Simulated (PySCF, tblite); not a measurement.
# Si₂H₆S: metal-cation adducts, part 2 of 3

tblite 0.8.0 and PySCF 2.14.0. Atoms count from 0. Earlier steps stand in the parts before.

## Step 10: Geometry optimisation with GFN2-xTB

This step treats H6MgSSi2 (+2), `[SiH3]S[SiH3].[Mg+2]`.

Job settings and geometry (Å):

```
{"job": {"kind": "relax", "xc": "GFN2-xTB", "basis": "xTB"}, "charge": 2, "multiplicity": 1}
Si     1.642700    -0.203800     0.034600
S     -0.017700    -0.411400    -1.365400
Si    -1.603400     0.164600    -0.046600
H      2.852400    -0.581100    -0.722800
H      1.741100     1.213000     0.516300
H      1.427700    -1.078700     1.223900
H     -1.697800    -0.707700     1.139300
H     -2.851600     0.053900    -0.856400
H     -1.440500     1.576600     0.407200
Mg    -0.015100    -1.514600    -3.677900
```

Output:

```text
step      E/eV     max force
  0    -253.44611    3.411
  1    -253.77075    2.324
  2    -254.24090    1.124
  3    -254.42599    0.961
  4    -254.50023    0.495
  5    -254.51490    0.474
  6    -254.54924    0.340
  7    -254.56170    0.354
  8    -254.59279    0.455
  9    -254.62732    0.442
 10    -254.66180    0.316
 11    -254.67631    0.208
 12    -254.67969    0.187
 13    -254.68605    0.222
 14    -254.69957    0.374
 15    -254.72100    0.533
 16    -254.73643    0.413
 17    -254.74366    0.182
 18    -254.74782    0.164
 19    -254.75067    0.189
 20    -254.75936    0.318
 21    -254.77108    0.399
 22    -254.78632    0.356
 23    -254.79903    0.209
 24    -254.80531    0.195
 25    -254.80878    0.168
 26    -254.81294    0.180
 27    -254.81585    0.149
 28    -254.81787    0.120
 29    -254.81984    0.134
 30    -254.82221    0.122
 31    -254.82455    0.121
 32    -254.82658    0.127
 33    -254.82856    0.120
 34    -254.83043    0.119
 35    -254.83177    0.083
 36    -254.83265    0.092
 37    -254.83342    0.077
 38    -254.83424    0.080
 39    -254.83509    0.069
 40    -254.83575    0.057
 41    -254.83615    0.054
 42    -254.83650    0.050
 43    -254.83698    0.051
 44    -254.83759    0.050
 45    -254.83814    0.049
 46    -254.83845    0.037
 47    -254.83858    0.028
 48    -254.83867    0.022
 49    -254.83884    0.046
 50    -254.83919    0.087
 51    -254.83991    0.132
 52    -254.84104    0.146
 53    -254.84211    0.094
 54    -254.84269    0.080
 55    -254.84301    0.072
 56    -254.84333    0.070
 57    -254.84385    0.100
 58    -254.84451    0.101
 59    -254.84497    0.058
 60    -254.84514    0.032
 61    -254.84519    0.029
 62    -254.84525    0.023
 63    -254.84534    0.032
 64    -254.84545    0.028
 65    -254.84552    0.016
 66    -254.84554    0.007
```

Along the way: (not every step is listed)

| step | energy from step 0 (eV) | largest force (eV/Å) |
| --- | --- | --- |
| 0 | 0.0000 | 3.4109 |
| 1 | -0.3246 | 2.3236 |
| 2 | -0.7948 | 1.1242 |
| 3 | -0.9799 | 0.9614 |
| 4 | -1.0541 | 0.4947 |
| 5 | -1.0688 | 0.4742 |
| 6 | -1.1031 | 0.3400 |
| 7 | -1.1156 | 0.3539 |
| 8 | -1.1467 | 0.4551 |
| 13 | -1.2399 | 0.2222 |
| 18 | -1.3017 | 0.1642 |
| 23 | -1.3529 | 0.2093 |
| 28 | -1.3718 | 0.1196 |
| 33 | -1.3825 | 0.1204 |
| 38 | -1.3881 | 0.0798 |
| 43 | -1.3909 | 0.0506 |
| 48 | -1.3926 | 0.0221 |
| 53 | -1.3960 | 0.0945 |
| 58 | -1.3984 | 0.1006 |
| 61 | -1.3991 | 0.0291 |
| 62 | -1.3991 | 0.0233 |
| 63 | -1.3992 | 0.0318 |
| 64 | -1.3993 | 0.0277 |
| 65 | -1.3994 | 0.0157 |
| 66 | -1.3994 | 0.0073 |

Distances of close pairs at the start and the end, largest changes first:

| bond | before (Å) | after (Å) | change (Å) |
| --- | --- | --- | --- |
| S1–Si2 | 2.141 | 2.480 | +0.339 |
| Si0–S1 | 2.182 | 2.480 | +0.298 |
| S1–Mg9 | 2.562 | 2.267 | -0.295 |
| Si0–H4 | 1.500 | 1.461 | -0.039 |
| Si2–H8 | 1.492 | 1.461 | -0.031 |
| Si0–H5 | 1.492 | 1.471 | -0.021 |
| Si2–H7 | 1.492 | 1.475 | -0.017 |
| Si2–H6 | 1.475 | 1.471 | -0.004 |

The final coordinates are the input of the step that follows.

## Step 11: Vibrational analysis with GFN2-xTB

Job settings and geometry (Å):

```
{"job": {"kind": "ir", "xc": "GFN2-xTB", "basis": "xTB"}, "charge": 2, "multiplicity": 1}
Si     2.207185    -0.219550     0.056003
S      0.045629     0.004366    -1.139387
Si    -2.174578     0.275277    -0.068285
H      3.035544    -0.554956    -1.116695
H      2.211291     1.145164     0.576447
H      1.796731    -1.308147     0.956234
H     -2.064186    -0.862487     0.857856
H     -2.986980     0.110112    -1.288347
H     -1.914068     1.615730     0.450033
Mg    -0.118641    -1.694670    -2.631575
```

Output:

```text
mode    cm-1     km/mol
  1      49.0      0.00
  2      50.4      3.05
  3      60.1      0.63
  4      71.3      0.74
  5      79.7      9.50
  6     202.4     22.15
  7     210.8    183.95
  8     382.4      4.97
  9     455.2     24.50
 10     457.5     45.96
 11     460.3      0.59
 12     475.0     57.69
 13     649.2      0.47
 14     662.8     53.95
 15     663.3    219.82
 16     669.5    165.22
 17     738.6    387.89
 18     753.9     91.26
 19    2168.9     19.91
 20    2179.5     91.95
 21    2215.7     32.67
 22    2221.0    119.65
 23    2315.1     14.03
 24    2318.9     78.52
ZPE 122.680  H(298)-E 151.506  G(298)-E 31.079 kJ/mol  S 403.91 J/(mol K)
```

Which atoms move in the most intense modes:

| cm⁻¹ | km/mol | atoms |
| --- | --- | --- |
| 211 | 183.9 | S1 63 %, Si2 19 %, Si0 14 % |
| 663 | 219.8 | H3 30 %, H6 24 %, H7 23 %, H5 12 % |
| 670 | 165.2 | H8 34 %, H4 26 %, H6 16 %, H5 12 % |
| 739 | 387.9 | H5 17 %, H6 17 %, H4 16 %, H8 16 % |
| 754 | 91.3 | H5 16 %, H6 16 %, H8 16 %, H4 16 % |
| 2180 | 92.0 | H3 78 %, H7 18 % |
| 2221 | 119.7 | H5 63 %, H6 33 % |
| 2319 | 78.5 | H4 51 %, H8 46 % |

## Step 12: Geometry optimisation at PBE0-D3(BJ)/def2-SVP

This step treats H₆MgSSi₂ (+2), `[SiH3]S[SiH3].[Mg+2]`.

The job, as its differences from that of step 11:

```diff
@@ -1,2 +1,2 @@
-{"job": {"kind": "ir", "xc": "GFN2-xTB", "basis": "xTB"}, "charge": 2, "multiplicity": 1}
+{"job": {"xc": "PBE0", "basis": "def2-SVP", "d3": "d3bj", "grid": 1, "kind": "geom"}, "charge": 2, "multiplicity": 1}
 Si     2.207185    -0.219550     0.056003
```

Output:

```text
step   0  E = -1179.34713436  max force = 0.027029
step   1  E = -1179.35378450  max force = 0.020710
step   2  E = -1179.35852337  max force = 0.010100
step   3  E = -1179.35990608  max force = 0.007299
step   4  E = -1179.36049470  max force = 0.000837
step   5  E = -1179.36058835  max force = 0.000865
step   6  E = -1179.36070816  max force = 0.000710
step   7  E = -1179.36071151  max force = 0.000361
optimisation converged
```

Wall time 30 s (1 thread of Arm Neoverse V1, shared host).

Relaxation path:

| step | energy from step 0 (eV) | largest force component (eV/Å) |
| --- | --- | --- |
| 0 | 0.0000 | 1.3899 |
| 1 | -0.1810 | 1.0650 |
| 2 | -0.3099 | 0.5194 |
| 3 | -0.3475 | 0.3753 |
| 4 | -0.3636 | 0.0430 |
| 5 | -0.3661 | 0.0445 |
| 6 | -0.3694 | 0.0365 |
| 7 | -0.3695 | 0.0186 |

Distances of close pairs at the start and the end, largest changes first:

| bond | before (Å) | after (Å) | change (Å) |
| --- | --- | --- | --- |
| S1–Si2 | 2.480 | 2.304 | -0.176 |
| Si0–S1 | 2.480 | 2.308 | -0.172 |
| S1–Mg9 | 2.267 | 2.344 | +0.077 |
| Si2–H8 | 1.461 | 1.481 | +0.020 |
| Si0–H4 | 1.461 | 1.480 | +0.020 |
| Si0–H5 | 1.471 | 1.481 | +0.010 |
| Si2–H6 | 1.471 | 1.481 | +0.010 |
| Si0–H3 | 1.474 | 1.482 | +0.007 |

The next job starts from the end point, and lists it.

| at the end point | value |
| --- | --- |
| point group (found at 0.08 Å tolerance) | Cs |
| rotational constants (GHz, main isotopes) | 2.202, 2.105, 1.151 |

## Step 13: Single point (H₆MgSSi₂ (+2)): wB97X-D3(BJ)/def2-TZVP

Geometry: PBE0-D3(BJ)/def2-SVP.

Job settings and geometry (Å):

```
{"job": {"kind": "sp", "xc": "wB97X", "basis": "def2-TZVP", "d3": "d3bj", "grid": 2}, "charge": 2, "multiplicity": 1}
Si     1.874602    -0.191886     0.025682
S      0.025741    -0.062560    -1.349836
Si    -1.839163     0.247278    -0.032226
H      2.925992    -0.558728    -0.951863
H      1.889656     1.201649     0.525393
H      1.526622    -1.246352     1.005939
H     -1.766666    -0.850259     0.959618
H     -2.916274     0.127448    -1.042317
H     -1.543619     1.611160     0.462434
Mg    -0.138913    -1.766965    -2.950436
```

Output:

```text
coarse grid: 10216 points
cycle   1  E = -1180.2821978045  dE =  5.131e-01  |g| = 3.981e-01  |ddm| = 2.506e+00
cycle   2  E = -1180.3426307387  dE = -6.043e-02  |g| = 1.850e-01  |ddm| = 5.919e-01
cycle   3  E = -1180.3494556814  dE = -6.825e-03  |g| = 3.340e-02  |ddm| = 1.691e-01
cycle   4  E = -1180.3499825862  dE = -5.269e-04  |g| = 1.195e-02  |ddm| = 5.428e-02
cycle   5  E = -1180.3500385826  dE = -5.600e-05  |g| = 3.957e-03  |ddm| = 1.498e-02
cycle   6  E = -1180.3500487678  dE = -1.019e-05  |g| = 1.169e-03  |ddm| = 7.557e-03
cycle   7  E = -1180.3500506072  dE = -1.839e-06  |g| = 3.590e-04  |ddm| = 3.731e-03
final grid: 79360 points
cycle   8  E = -1180.3596503760  dE = -1.137e-05  |g| = 2.092e-03  |ddm| = 1.082e-02
cycle   9  E = -1180.3596508503  dE = -4.743e-07  |g| = 1.269e-03  |ddm| = 2.452e-03
cycle  10  E = -1180.3596511339  dE = -2.836e-07  |g| = 1.486e-04  |ddm| = 1.136e-03
cycle  11  E = -1180.3596511409  dE = -7.004e-09  |g| = 4.541e-05  |ddm| = 1.875e-04
converged SCF energy = -1180.3596511409
```

Wall time 7 s (1 thread of Arm Neoverse V1, shared host); peak memory 0.75 GiB.

## Step 14: Relaxing the molecule with GFN2-xTB

This step treats H6NaSSi2+, `[SiH3]S[SiH3].[Na+]`.

Job settings and geometry (Å):

```
{"job": {"kind": "relax", "xc": "GFN2-xTB", "basis": "xTB"}, "charge": 1, "multiplicity": 1}
Si     1.642700    -0.203800     0.034600
S     -0.017700    -0.411400    -1.365400
Si    -1.603400     0.164600    -0.046600
H      2.852400    -0.581100    -0.722800
H      1.741100     1.213000     0.516300
H      1.427700    -1.078700     1.223900
H     -1.697800    -0.707700     1.139300
H     -2.851600     0.053900    -0.856400
H     -1.440500     1.576600     0.407200
Na    -0.014900    -1.625600    -3.915800
```

Output:

```text
step      E/eV     max force
  0    -263.29635    1.856
  1    -263.38529    1.074
  2    -263.45070    0.605
  3    -263.46477    0.574
  4    -263.50810    0.343
  5    -263.51962    0.239
  6    -263.52504    0.201
  7    -263.52757    0.199
  8    -263.53057    0.193
  9    -263.53454    0.228
 10    -263.53943    0.233
 11    -263.54490    0.266
 12    -263.55055    0.243
 13    -263.55487    0.161
 14    -263.55678    0.119
 15    -263.55736    0.077
 16    -263.55771    0.076
 17    -263.55825    0.099
 18    -263.55895    0.092
 19    -263.55943    0.057
 20    -263.55958    0.018
 21    -263.55961    0.018
 22    -263.55965    0.020
 23    -263.55974    0.028
 24    -263.55989    0.042
 25    -263.56009    0.048
 26    -263.56026    0.040
 27    -263.56036    0.026
 28    -263.56042    0.022
 29    -263.56046    0.020
 30    -263.56049    0.017
 31    -263.56053    0.020
 32    -263.56059    0.027
 33    -263.56068    0.029
 34    -263.56078    0.024
 35    -263.56083    0.017
 36    -263.56086    0.013
 37    -263.56087    0.012
 38    -263.56089    0.015
 39    -263.56092    0.013
 40    -263.56093    0.006
```

The steps of the relaxation: (not every step is listed)

| step | energy from step 0 (eV) | largest force (eV/Å) |
| --- | --- | --- |
| 0 | 0.0000 | 1.8564 |
| 1 | -0.0889 | 1.0737 |
| 2 | -0.1543 | 0.6050 |
| 3 | -0.1684 | 0.5738 |
| 4 | -0.2117 | 0.3430 |
| 5 | -0.2233 | 0.2388 |
| 6 | -0.2287 | 0.2005 |
| 7 | -0.2312 | 0.1987 |
| 8 | -0.2342 | 0.1934 |
| 10 | -0.2431 | 0.2332 |
| 12 | -0.2542 | 0.2433 |
| 14 | -0.2604 | 0.1190 |
| 16 | -0.2614 | 0.0759 |
| 18 | -0.2626 | 0.0922 |
| 20 | -0.2632 | 0.0184 |
| 22 | -0.2633 | 0.0195 |
| 24 | -0.2635 | 0.0424 |
| 26 | -0.2639 | 0.0401 |
| 28 | -0.2641 | 0.0223 |
| 30 | -0.2641 | 0.0171 |
| 32 | -0.2642 | 0.0271 |
| 34 | -0.2644 | 0.0238 |
| 35 | -0.2645 | 0.0171 |
| 36 | -0.2645 | 0.0135 |
| 37 | -0.2645 | 0.0122 |
| 38 | -0.2645 | 0.0150 |
| 39 | -0.2646 | 0.0128 |
| 40 | -0.2646 | 0.0064 |

Distances of close pairs at the start and the end, largest changes first:

| bond | before (Å) | after (Å) | change (Å) |
| --- | --- | --- | --- |
| S1–Na9 | 2.825 | 2.641 | -0.184 |
| S1–Si2 | 2.141 | 2.190 | +0.048 |
| Si0–H4 | 1.500 | 1.455 | -0.045 |
| Si2–H8 | 1.492 | 1.455 | -0.037 |
| Si0–H5 | 1.492 | 1.456 | -0.036 |
| Si2–H7 | 1.492 | 1.457 | -0.035 |
| Si2–H6 | 1.475 | 1.456 | -0.019 |
| Si0–H3 | 1.476 | 1.458 | -0.019 |

The next job starts from the end point, and lists it.

## Step 15: Vibrational analysis with GFN2-xTB

Job settings and geometry (Å):

```
{"job": {"kind": "ir", "xc": "GFN2-xTB", "basis": "xTB"}, "charge": 1, "multiplicity": 1}
Si     1.720918    -0.197027     0.083590
S     -0.001461    -0.420415    -1.250235
Si    -1.704232     0.191621    -0.016950
H      2.784077    -0.610691    -0.823699
H      1.703088     1.211920     0.445347
H      1.434796    -1.109542     1.180849
H     -1.684263    -0.746024     1.096383
H     -2.780603     0.008311    -0.982074
H     -1.396630     1.567213     0.343364
Na    -0.037635    -1.495496    -3.662183
```

Output:

```text
mode    cm-1     km/mol
  1      27.9     18.83
  2      56.5     10.32
  3      74.5      0.01
  4      90.5      1.31
  5     117.3      2.68
  6     160.8     18.36
  7     436.0     41.24
  8     449.7     93.93
  9     510.6      0.07
 10     532.3     74.80
 11     540.9     88.17
 12     580.6     46.66
 13     701.3      0.23
 14     721.8    281.06
 15     727.7      7.78
 16     741.0    113.40
 17     749.7    643.40
 18     770.9    361.60
 19    2304.6    138.91
 20    2308.1     87.03
 21    2326.1      5.34
 22    2334.3      5.46
 23    2337.0    335.11
 24    2344.9    298.42
ZPE 131.259  H(298)-E 158.215  G(298)-E 40.892 kJ/mol  S 393.50 J/(mol K)
```

Which atoms move in the most intense modes:

| cm⁻¹ | km/mol | atoms |
| --- | --- | --- |
| 450 | 93.9 | S1 47 %, Si2 22 %, Si0 21 % |
| 722 | 281.1 | H3 31 %, H7 30 % |
| 741 | 113.4 | H6 23 %, H8 23 %, H5 22 %, H4 21 % |
| 750 | 643.4 | H3 18 %, H7 17 %, H5 15 %, H6 15 % |
| 771 | 361.6 | H7 17 %, H3 16 %, H6 15 %, H8 15 % |
| 2305 | 138.9 | H3 91 % |
| 2337 | 335.1 | H5 53 %, H6 40 % |
| 2345 | 298.4 | H4 51 %, H8 42 % |

## Step 16: Geometry optimisation at PBE0-D3(BJ)/def2-SVP

This step treats H₆NaSSi₂+, `[SiH3]S[SiH3].[Na+]`.

The job, as its differences from that of step 15:

```diff
@@ -1,2 +1,2 @@
-{"job": {"kind": "ir", "xc": "GFN2-xTB", "basis": "xTB"}, "charge": 1, "multiplicity": 1}
+{"job": {"xc": "PBE0", "basis": "def2-SVP", "d3": "d3bj", "grid": 1, "kind": "geom"}, "charge": 1, "multiplicity": 1}
 Si     1.720918    -0.197027     0.083590
```

Output:

```text
step   0  E = -1142.08016346  max force = 0.015447
step   1  E = -1142.08534826  max force = 0.001603
step   2  E = -1142.08538966  max force = 0.000807
step   3  E = -1142.08558150  max force = 0.001267
step   4  E = -1142.08407579  max force = 0.005676
step   5  E = -1142.08546757  max force = 0.003084
step   6  E = -1142.08586368  max force = 0.001274
step   7  E = -1142.08592891  max force = 0.001271
step   8  E = -1142.08598525  max force = 0.000595
step   9  E = -1142.08602326  max force = 0.000843
step  10  E = -1142.08600858  max force = 0.000331
step  11  E = -1142.08598967  max force = 0.000476
step  12  E = -1142.08599006  max force = 0.000396
step  13  E = -1142.08599364  max force = 0.000356
step  14  E = -1142.08599225  max force = 0.000343
step  15  E = -1142.08599063  max force = 0.000284
optimisation converged
```

It took 56 s on 1 thread of Arm Neoverse V1, shared host.

Step by step: (the energy doesn't fall at every step)

| step | energy from step 0 (eV) | largest force component (eV/Å) |
| --- | --- | --- |
| 0 | 0.0000 | 0.7943 |
| 1 | -0.1411 | 0.0824 |
| 2 | -0.1422 | 0.0415 |
| 3 | -0.1474 | 0.0652 |
| 4 | -0.1065 | 0.2919 |
| 5 | -0.1443 | 0.1586 |
| 6 | -0.1551 | 0.0655 |
| 7 | -0.1569 | 0.0654 |
| 8 | -0.1584 | 0.0306 |
| 9 | -0.1595 | 0.0433 |
| 10 | -0.1591 | 0.0170 |
| 11 | -0.1585 | 0.0245 |
| 12 | -0.1585 | 0.0204 |
| 13 | -0.1586 | 0.0183 |
| 14 | -0.1586 | 0.0176 |
| 15 | -0.1586 | 0.0146 |

Close pairs (by a distance rule), those that changed most:

| bond | before (Å) | after (Å) | change (Å) |
| --- | --- | --- | --- |
| S1–Na9 | 2.641 | 2.678 | +0.037 |
| Si0–H5 | 1.456 | 1.488 | +0.033 |
| Si2–H6 | 1.456 | 1.488 | +0.033 |
| Si0–H4 | 1.455 | 1.484 | +0.030 |
| Si2–H8 | 1.455 | 1.484 | +0.030 |
| Si2–H7 | 1.457 | 1.487 | +0.029 |
| Si0–H3 | 1.458 | 1.487 | +0.029 |
| S1–Si2 | 2.190 | 2.192 | +0.003 |

The end geometry stands in the next job.

| at the end point | value |
| --- | --- |
| point group (found at 0.08 Å tolerance) | Cs |
| rotational constants (GHz, main isotopes) | 2.412, 1.918, 1.149 |

## Step 17: Single point (H₆NaSSi₂+): wB97X-D3(BJ)/def2-TZVP

Geometry: PBE0-D3(BJ)/def2-SVP.

Job settings and geometry (Å):

```
{"job": {"kind": "sp", "xc": "wB97X", "basis": "def2-TZVP", "d3": "d3bj", "grid": 2}, "charge": 1, "multiplicity": 1}
Si     1.722062    -0.016829    -0.003381
S      0.060154    -0.218723    -1.417902
Si    -1.702605     0.209162    -0.186713
H      2.916036    -0.392038    -0.805537
H      1.746634     1.397379     0.446942
H      1.495734    -0.957447     1.127311
H     -1.737197    -0.758960     0.943028
H     -2.843554     0.008659    -1.118633
H     -1.581636     1.610690     0.287325
Na    -0.036900    -2.475973    -2.855187
```

Output:

```text
coarse grid: 10216 points
cycle   1  E = -1143.0195081845  dE = -4.892e-02  |g| = 3.235e-01  |ddm| = 2.240e+00
cycle   2  E = -1143.0483286702  dE = -2.882e-02  |g| = 1.775e-01  |ddm| = 4.218e-01
cycle   3  E = -1143.0550432686  dE = -6.715e-03  |g| = 3.047e-02  |ddm| = 1.474e-01
cycle   4  E = -1143.0553777799  dE = -3.345e-04  |g| = 8.949e-03  |ddm| = 3.905e-02
cycle   5  E = -1143.0554047652  dE = -2.699e-05  |g| = 2.158e-03  |ddm| = 1.036e-02
cycle   6  E = -1143.0554066514  dE = -1.886e-06  |g| = 4.750e-04  |ddm| = 2.952e-03
final grid: 79144 points
cycle   7  E = -1143.0643512625  dE = -1.269e-05  |g| = 2.578e-03  |ddm| = 1.148e-02
cycle   8  E = -1143.0643519620  dE = -6.995e-07  |g| = 1.491e-03  |ddm| = 2.651e-03
cycle   9  E = -1143.0643522856  dE = -3.236e-07  |g| = 1.190e-04  |ddm| = 1.106e-03
cycle  10  E = -1143.0643522914  dE = -5.786e-09  |g| = 4.596e-05  |ddm| = 2.109e-04
converged SCF energy = -1143.0643522914
```

Run time: 7 s. Hardware: 1 thread of Arm Neoverse V1, shared host; peak memory 0.76 GiB.

(Part 2 of 3 ends here.)
